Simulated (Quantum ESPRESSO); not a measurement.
# Ga6As (P6/mmm) in Quantum ESPRESSO: reference runs

Aim: a first look at Ga6As with PBE, on the cell as given.

All numbers are computed with Quantum ESPRESSO 7.5; they aren't measurements. Logs are shortened: lines on timing, memory, paths and dates and some standing lists are left out, and cuts for length are marked.

## Step 1: Starting point

It takes space group P6/mmm (No. 191, hexagonal). The conventional cell has a = 4.889 Å, b = 4.889 Å, c = 5.287 Å, α = 90.00°, β = 90.00°, γ = 120.00°. Ga (site symmetry m2m) is surrounded by 3 Ga at 1.63 Å. Around As (site symmetry 6/mmm) lie 12 Ga at 3.10 Å.

The cell was built by a generator and needn't be a form met in nature.

## Step 2: Single point, PBE

pw.in reads:

```
&CONTROL
  calculation = 'scf'
  prefix = 'pwscf'
  outdir = './tmp'
  pseudo_dir = './pseudo'
  tprnfor = .true.
  tstress = .true.
  disk_io = 'nowf'
/
&SYSTEM
  ibrav = 0
  nat = 7
  ntyp = 2
  ecutwfc = 70
  ecutrho = 560
  nbnd = 54
  occupations = 'smearing'
  smearing = 'fd'
  degauss = 0.00367493
/
&ELECTRONS
  conv_thr = 1.4d-09
  electron_maxstep = 120
  mixing_beta = 0.5
/
ATOMIC_SPECIES
Ga    69.7230 Ga.pbe-dn-kjpaw_psl.1.0.0.UPF
As    74.9216 As.pbe-n-rrkjus_psl.0.2.UPF
CELL_PARAMETERS angstrom
   4.8887757000    0.0000000000    0.0000000000
  -2.4443878500    4.2338039500    0.0000000000
   0.0000000000    0.0000000000    5.2866125900
ATOMIC_POSITIONS crystal
Ga     0.3328968300    0.0000000000    0.5000000000
Ga     0.6671031700    0.0000000000    0.5000000000
Ga     0.0000000000    0.3328968300    0.5000000000
Ga     0.0000000000    0.6671031700    0.5000000000
Ga     0.6671031700    0.6671031700    0.5000000000
Ga     0.3328968300    0.3328968300    0.5000000000
As     0.0000000000    0.0000000000    0.0000000000
K_POINTS automatic
6 6 5 0 0 0
```

Potentials or basis: SSSP 1.3 efficiency PBE.

Run with:

```console
OMP_NUM_THREADS=1 pw.x -in pw.in > pw.out
```

pw.out:

```text
This program is part of the open-source Quantum ESPRESSO suite
     for quantum simulation of materials; please cite
         "P. Giannozzi et al., J. Phys.:Condens. Matter 21 395502 (2009);
         "P. Giannozzi et al., J. Phys.:Condens. Matter 29 465901 (2017);
         "P. Giannozzi et al., J. Chem. Phys. 152 154105 (2020);
     in publications or presentations arising from this work. More details at

     file Ga.pbe-dn-kjpaw_psl.1.0.0.UPF: wavefunction(s)  4S renormalized
     Message from routine setup:
     using ibrav=0 with symmetry is DISCOURAGED, use correct ibrav instead

     G-vector sticks info
     --------------------
     sticks:   dense  smooth     PW     G-vecs:    dense   smooth      PW
     Sum        3295    1651    463               165177    58499    8747

     Using Slab Decomposition

     bravais-lattice index     =            0
     lattice parameter (alat)  =       9.2384  a.u.
     unit-cell volume          =     738.4225 (a.u.)^3
     number of atoms/cell      =            7
     number of atomic types    =            2
     number of electrons       =        83.00
     number of Kohn-Sham states=           54
     kinetic-energy cutoff     =      70.0000  Ry
     charge density cutoff     =     560.0000  Ry
     scf convergence threshold =      1.4E-09
     mixing beta               =       0.5000
     number of iterations used =            8  plain     mixing
     Exchange-correlation= PBE
                           (   1   4   3   4   0   0   0)

     celldm(1)=   9.238447  celldm(2)=   0.000000  celldm(3)=   0.000000
     celldm(4)=   0.000000  celldm(5)=   0.000000  celldm(6)=   0.000000

     crystal axes: (cart. coord. in units of alat)
               a(1) = (   1.000000   0.000000   0.000000 )
               a(2) = (  -0.500000   0.866025   0.000000 )
               a(3) = (   0.000000   0.000000   1.081378 )

     reciprocal axes: (cart. coord. in units 2 pi/alat)
               b(1) = (  1.000000  0.577350 -0.000000 )
               b(2) = (  0.000000  1.154701  0.000000 )
               b(3) = (  0.000000 -0.000000  0.924746 )

     PseudoPot. # 1 for Ga read from file:
     Ga.pbe-dn-kjpaw_psl.1.0.0.UPF
     Pseudo is Projector augmented-wave + core cor, Zval = 13.0
     Generated using "atomic" code by A. Dal Corso  v.5.1
     Shape of augmentation charge: PSQ
     Using radial grid of 1205 points,  6 beta functions with:
                l(1) =   0
                l(2) =   0
                l(3) =   1
                l(4) =   1
                l(5) =   2
                l(6) =   2
     Q(r) pseudized with 0 coefficients

     PseudoPot. # 2 for As read from file:
     As.pbe-n-rrkjus_psl.0.2.UPF
     Pseudo is Ultrasoft + core correction, Zval =  5.0
     Generated using "atomic" code by A. Dal Corso  v.5.0.99 svn rev. 10869
     Using radial grid of 1209 points,  4 beta functions with:
                l(1) =   0
                l(2) =   0
                l(3) =   1
                l(4) =   1
     Q(r) pseudized with 0 coefficients

     atomic species   valence    mass     pseudopotential
     Ga               13.00    69.72300     Ga( 1.00)
     As                5.00    74.92160     As( 1.00)

     24 Sym. Ops., with inversion, found

   Cartesian axes

     site n.     atom                  positions (alat units)
         1        Ga     tau(   1) = (   0.3328968   0.0000000   0.5406888  )
         2        Ga     tau(   2) = (   0.6671032   0.0000000   0.5406888  )
         3        Ga     tau(   3) = (  -0.1664484   0.2882971   0.5406888  )
         4        Ga     tau(   4) = (  -0.3335516   0.5777283   0.5406888  )
         5        Ga     tau(   5) = (   0.3335516   0.5777283   0.5406888  )
         6        Ga     tau(   6) = (   0.1664484   0.2882971   0.5406888  )
         7        As     tau(   7) = (   0.0000000   0.0000000   0.0000000  )

     number of k points=    21  Fermi-Dirac smearing, width (Ry)=  0.0037
                       cart. coord. in units 2pi/alat
        k(    1) = (   0.0000000   0.0000000   0.0000000), wk =   0.0111111
        k(    2) = (   0.0000000   0.0000000   0.1849493), wk =   0.0222222
        k(    3) = (   0.0000000   0.0000000   0.3698985), wk =   0.0222222
        k(    4) = (   0.0000000   0.1924501   0.0000000), wk =   0.0666667
        k(    5) = (   0.0000000   0.1924501   0.1849493), wk =   0.1333333
        k(    6) = (   0.0000000   0.1924501   0.3698985), wk =   0.1333333
[... 13 lines left out ...]
        k(   20) = (   0.3333333   0.5773503   0.1849493), wk =   0.0444444
        k(   21) = (   0.3333333   0.5773503   0.3698985), wk =   0.0444444

     Dense  grid:   165177 G-vectors     FFT dimensions: (  72,  72,  75)

     Smooth grid:    58499 G-vectors     FFT dimensions: (  50,  50,  54)

     Initial potential from superposition of free atoms

     starting charge      82.9820, renormalised to      83.0000
     Starting wfcs are   58 randomized atomic wfcs

     Self-consistent Calculation

     iteration #  1     ecut=    70.00 Ry     beta= 0.50
     Davidson diagonalization with overlap
     ethr =  1.00E-02,  avg # of iterations = 11.2

     total energy              =   -1678.80193780 Ry
     estimated scf accuracy    <       1.05563899 Ry

     iteration #  2     ecut=    70.00 Ry     beta= 0.50
     Davidson diagonalization with overlap
     ethr =  1.27E-03,  avg # of iterations =  6.7
[... 90 lines left out ...]
     total energy              =   -1680.26295379 Ry
     estimated scf accuracy    <       0.00000005 Ry

     iteration # 14     ecut=    70.00 Ry     beta= 0.50
     Davidson diagonalization with overlap
     ethr =  6.42E-11,  avg # of iterations =  6.7

     End of self-consistent calculation

          k = 0.0000 0.0000 0.0000 (  7299 PWs)   bands (ev):

   -10.8174 -10.8065  -9.2079  -8.6534  -8.6534  -8.6387  -8.6387  -8.5706
    -8.5667  -8.1105  -8.1105  -7.8391  -7.8391  -7.3867  -7.3867  -6.7801
    -6.7801  -6.7506  -6.7506  -5.4278  -5.4278  -5.4146  -5.4146  -5.1670
    -5.1670  -4.7170  -4.5935  -4.5801  -3.4855  -3.4837  -3.4735   1.7663
     4.5596   4.5596   4.7103   4.8722   4.8722   5.2380   5.3543  11.8038
    11.8038  12.4503  13.4259  13.4259  14.2040  14.2040  15.3008  18.0365
    18.9052  18.9052  19.4104  19.4104  20.7200  20.8493
[... 193 lines left out ...]
    -9.8625  -9.8423  -9.8423  -9.4995  -9.4788  -9.4788  -8.4115  -8.4115
    -8.4017  -8.1732  -8.1526  -8.1526  -7.7196  -7.7178  -7.7178  -5.7928
    -5.7913  -5.7710  -5.7710  -5.7682  -5.7682  -5.1607  -5.1607  -5.1261
    -4.8562  -4.8562  -4.8382  -4.7222  -4.7222  -4.6997  -1.1415  -0.6858
    -0.6858   1.2948   7.5885   7.5885   7.9987   8.0656   8.0656   9.8782
    12.5085  12.8554  12.8554  13.5847  13.5847  13.6562  16.8138  16.8138
    17.5848  19.2152  19.2152  20.2037  21.1575  21.1575

     the Fermi energy is    11.9122 ev

!    total energy              =   -1680.26295382 Ry
     estimated scf accuracy    <          2.6E-10 Ry
     smearing contrib. (-TS)   =      -0.00229288 Ry
     internal energy E=F+TS    =   -1680.26066094 Ry

     The total energy is F=E-TS. E is the sum of the following terms:
     one-electron contribution =   -1123.02779298 Ry
     hartree contribution      =     661.22089978 Ry
     xc contribution           =    -244.04826726 Ry
     ewald contribution        =    -296.40669147 Ry
     one-center paw contrib.   =    -677.99880900 Ry

     convergence has been achieved in  14 iterations

     Forces acting on atoms (cartesian axes, Ry/au):

     atom    1 type  1   force =     0.03538549    0.00000000   -0.00000000
     atom    2 type  1   force =    -0.03538549   -0.00000000   -0.00000000
     atom    3 type  1   force =    -0.01769274    0.03064473    0.00000000
     atom    4 type  1   force =     0.01769274   -0.03064473   -0.00000000
     atom    5 type  1   force =    -0.01769274   -0.03064473    0.00000000
     atom    6 type  1   force =     0.01769274    0.03064473    0.00000000
     atom    7 type  2   force =     0.00000000    0.00000000    0.00000000

     Total force =     0.086676     Total SCF correction =     0.000019

     Computing stress (Cartesian axis) and pressure

          total   stress  (Ry/bohr**3)                   (kbar)     P=     2524.27
   0.02588083  -0.00000000  -0.00000000         3807.20       -0.00       -0.00
   0.00000000   0.02588083  -0.00000000            0.00     3807.20       -0.00
  -0.00000000  -0.00000000  -0.00028265           -0.00       -0.00      -41.58

=------------------------------------------------------------------------------=
   JOB DONE.
=------------------------------------------------------------------------------=
```

Wall time 4 min (1 thread of AMD EPYC 7R13 (Zen 3), shared host); peak memory 0.75 GiB.

What came out:

```yaml
Free_energy: -22861.1421 eV
Pressure: 252.4 GPa
Largest_force: 0.910 eV/Å
Band_gap_on_the_k_mesh: none (metal or under the smearing width)
```

Forces on the atoms (eV/Å):
```
Ga   0.910  0.000  0.000
Ga  -0.910  0.000  0.000
Ga  -0.455  0.788  0.000
Ga   0.455 -0.788  0.000
Ga  -0.455 -0.788  0.000
Ga   0.455  0.788  0.000
As   0.000  0.000  0.000
```

Stress tensor (GPa, compression positive):
```
380.72   0.00   0.00
  0.00 380.72   0.00
  0.00   0.00  -4.16
```

Levels at points of the mesh, in eV from the Fermi level:
```csv
k point,band 40,band 41,band 42,band 43,band 44,band 45
"(0.00, 0.00, 0.00)",-0.11,-0.11,0.54,1.51,1.51,2.29
"(0.00, -0.50, 0.00)",-0.84,-0.54,-0.29,0.10,0.16,0.74
```

Caveat: the pressure on the cell as given is tens of GPa.
